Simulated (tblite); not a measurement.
# CHF3Te (SMILES FC(F)(F)[TeH]) at GFN1-xTB

What is the vertical singlet–triplet gap of CHF3Te at GFN1-xTB? The job is set up through a Python script.

The results are computed with tblite 0.8.0.

11 further runs of the same task are left out: 11 set aside as unsound or not needed.

**1. The system as given**

CHF3Te has 6 atoms, charge 0, and is taken as a singlet. As SMILES, `FC(F)(F)[TeH]`. Geometry: relaxed at PBE0-D4/def2-TZVP.

Bond lengths: F1–C2 1.332 Å, C2–F3 1.332 Å, C2–F4 1.336 Å, C2–Te5 2.174 Å, Te5–H6 1.656 Å. Angles: F1–C2–F3 107.3°, F1–C2–F4 108.0°, F1–C2–Te5 112.6°, F3–C2–F4 108.0°, F3–C2–Te5 112.6°, F4–C2–Te5 108.3°, C2–Te5–H6 90.4°.

**2. Energy and gradient at GFN1-xTB**

xtb_job.py reads:

```python
import json
import numpy as np
from tblite.interface import Calculator

symbols = ["F", "C", "F", "F", "Te", "H"]
numbers = np.array([9, 6, 9, 9, 52, 1])
positions = np.array([
    [0.355000, -0.347900, 1.415300],
    [0.335500, -0.446600, 0.087400],
    [-0.552600, -1.387900, -0.226700],
    [1.538900, -0.866100, -0.312000],
    [-0.082400, 1.452400, -0.884600],
    [-1.552300, 1.531900, -0.125600],
]) / 0.52917721  # angstrom to bohr

calculator = Calculator("GFN1-xTB", numbers, positions, charge=0, uhf=0)
calculator.set("verbosity", 0)
calculator.set("accuracy", 0.1)
calculator.add("spin-polarization", 1.0)
res = calculator.singlepoint()

print(f"Total energy: {res.get('energy') * 627.5095:.8f} kcal/mol")
eps = np.atleast_2d(res.get("orbital-energies")) * 27.211386
occ = np.atleast_2d(res.get("orbital-occupations"))
filled = occ.sum(axis=0) if eps.shape[0] == 1 else occ[0]
homo = np.nonzero(filled > 0.5)[0].max()
print(f"HOMO {eps[0, homo]:.4f} eV")
if homo + 1 < eps.shape[1]:
    print(f"LUMO {eps[0, homo + 1]:.4f} eV, gap {eps[0, homo + 1] - eps[0, homo]:.4f} eV")
mu = res.get("dipole") * 2.541746
print(f"dipole: {np.linalg.norm(mu):.4f} D, components " + " ".join(f"{c:.4f}" for c in mu))
q = res.get("charges")
g = res.get("gradient")
print("atom     charge      dE/dx        dE/dy        dE/dz   (Eh/bohr)")
for i, s in enumerate(symbols):
    print(f"{s:<2}{i + 1:<3} {q[i]:9.4f} {g[i, 0]:12.7f} {g[i, 1]:12.7f} {g[i, 2]:12.7f}")
print(f"gradient norm {np.linalg.norm(g):.6f} Eh/bohr")
out = {k: np.asarray(res.get(k)).tolist() for k in ("energy", "gradient", "charges", "dipole", "orbital-energies", "orbital-occupations")}
out.update(symbols=symbols, positions=(positions * 0.529177210903).tolist())
json.dump(out, open("results.json", "w"))
```

The run is started by

```bash
$ python xtb_job.py
```

Log:

```text
Total energy: -13717.66878121 kcal/mol
HOMO -11.1789 eV
LUMO -7.1029 eV, gap 4.0760 eV
dipole: 2.5740 D, components -0.7786 2.2441 -0.9917
atom     charge      dE/dx        dE/dy        dE/dz   (Eh/bohr)
F 1     -0.2452    0.0001586   -0.0005856    0.0005294
C 2      0.6076   -0.0033133   -0.0040426    0.0043889
F 3     -0.2452   -0.0000040   -0.0007655    0.0002419
F 4     -0.2453    0.0036014   -0.0004339   -0.0017123
Te5      0.0573    0.0018309    0.0056754   -0.0046028
H 6      0.0709   -0.0022736    0.0001522    0.0011550
gradient norm 0.011280 Eh/bohr
```

Wall time 0.2 s (1 thread of Intel Xeon at 2.70GHz, shared host).

**3. The triplet, same level**

calc.py reads:

```python
import json
import numpy as np
from tblite.interface import Calculator

symbols = ["F", "C", "F", "F", "Te", "H"]
numbers = np.array([9, 6, 9, 9, 52, 1])
positions = np.array([  # bohr
    [0.670853, -0.657436, 2.674529],
    [0.634003, -0.843952, 0.165162],
    [-1.044263, -2.622751, -0.428401],
    [2.908100, -1.636692, -0.589595],
    [-0.155713, 2.744638, -1.671652],
    [-2.933422, 2.894871, -0.237350],
])

xtb = Calculator("GFN1-xTB", numbers, positions, charge=0, uhf=2)
xtb.set("accuracy", 0.1)
xtb.add("spin-polarization", 1.0)
result = xtb.singlepoint()

print(f"Total energy: {result.get('energy') * 27.211386:.8f} eV")
eps = np.atleast_2d(result.get("orbital-energies")) * 27.211386
occ = np.atleast_2d(result.get("orbital-occupations"))
filled = occ.sum(axis=0) if eps.shape[0] == 1 else occ[0]
homo = np.nonzero(filled > 0.5)[0].max()
print("  MO   occupation   energy/eV")
for i in range(max(0, homo - 4), min(eps.shape[1], homo + 5)):
    print(f"{i + 1:4d} {filled[i]:10.4f} {eps[0, i]:12.4f}")
mu = result.get("dipole") * 2.541746
print(f"Dipole moment: {np.linalg.norm(mu):.4f} D, components " + " ".join(f"{c:.4f}" for c in mu))
q = result.get("charges")
g = result.get("gradient")
print("atom     charge      dE/dx        dE/dy        dE/dz   (Eh/bohr)")
for i, s in enumerate(symbols):
    print(f"{s:<2}{i + 1:<3} {q[i]:9.4f} {g[i, 0]:12.7f} {g[i, 1]:12.7f} {g[i, 2]:12.7f}")
print(f"gradient norm {np.linalg.norm(g):.6f} Eh/bohr")
out = {k: np.asarray(result.get(k)).tolist() for k in ("energy", "gradient", "charges", "dipole", "orbital-energies", "orbital-occupations")}
out.update(symbols=symbols, positions=(positions * 0.529177210903).tolist())
json.dump(out, open("results.json", "w"))
```

The run is started by

```bash
$ python calc.py
```

Log:

```text
------------------------------------------------------------
  cycle        total energy    energy error   density error
------------------------------------------------------------
      1     -21.52714145061  -2.1563863E+01   4.3726594E-01
      2     -21.71058065072  -1.8343920E-01   2.4404985E-01
      3     -21.71619706068  -5.6164100E-03   9.8862887E-02
      4     -21.71758204920  -1.3849885E-03   3.1570899E-02
      5     -21.71870132000  -1.1192708E-03   4.6556663E-03
      6     -21.71871936377  -1.8043776E-05   3.5282317E-03
      7     -21.71868085608   3.8507692E-05   4.4450595E-03
      8     -21.71875055932  -6.9703241E-05   6.0855483E-04
      9     -21.71875169735  -1.1380278E-06   2.0783858E-04
     10     -21.71875182828  -1.3093136E-07   6.8228555E-05
     11     -21.71875184425  -1.5965039E-08   4.1602487E-06
     12     -21.71875184426  -1.8744117E-11   3.4441889E-06
     13     -21.71875184430  -4.0596859E-11   2.0097554E-07
------------------------------------------------------------

 total:                                   0.006 sec
Total energy: -590.99733987 eV
  MO   occupation   energy/eV
  13     1.0000     -14.8520
  14     1.0000     -14.8319
  15     1.0000     -13.5018
  16     1.0000     -12.5904
  17     1.0000      -7.8739
  18     0.0000      -5.7020
  19     0.0000      -3.1308
  20     0.0000      -2.6433
  21     0.0000      -2.3374
Dipole moment: 2.3780 D, components -1.1022 2.0011 -0.6597
atom     charge      dE/dx        dE/dy        dE/dz   (Eh/bohr)
F 1     -0.2590   -0.0025204    0.0032788   -0.0138743
C 2      0.5593   -0.0008197    0.0479678   -0.0299166
F 3     -0.2590    0.0060256    0.0130843    0.0015820
F 4     -0.2565   -0.0014541    0.0001508    0.0007119
Te5      0.1427   -0.0086279   -0.0798796    0.0553161
H 6      0.0725    0.0073964    0.0153979   -0.0138191
gradient norm 0.116690 Eh/bohr
```

It took 0.16 s on 1 thread of Intel Xeon at 2.70GHz, shared host.

**4. Summary of results**

Level: GFN1-xTB.

```
                                        quantity         value
                           singlet: total energy  -21.86050 Eh
                          singlet: dipole moment        2.57 D
                            singlet: HOMO energy     -11.18 eV
                            singlet: LUMO energy      -7.10 eV
                          singlet: HOMO–LUMO gap       4.08 eV
               singlet: largest force on an atom    0.387 eV/Å
                           triplet: total energy  -21.71875 Eh
                          triplet: dipole moment        2.38 D
  triplet: HOMO energy (as the program lists it)      -7.87 eV
  triplet: LUMO energy (as the program lists it)      -5.70 eV
               triplet: largest force on an atom    5.016 eV/Å
vertical energy of the triplet above the singlet      3.857 eV
```

What this shows: At this shape the triplet lies 3.86 eV (89 kcal/mol) above the singlet. The largest force (singlet) is 0.39 eV/Å: the shape isn't a stationary point for this species at this level. Mulliken charges (singlet) run from -0.25 on F4 to +0.61 on C2. Mulliken charges (triplet) run from -0.26 on F3 to +0.56 on C2.
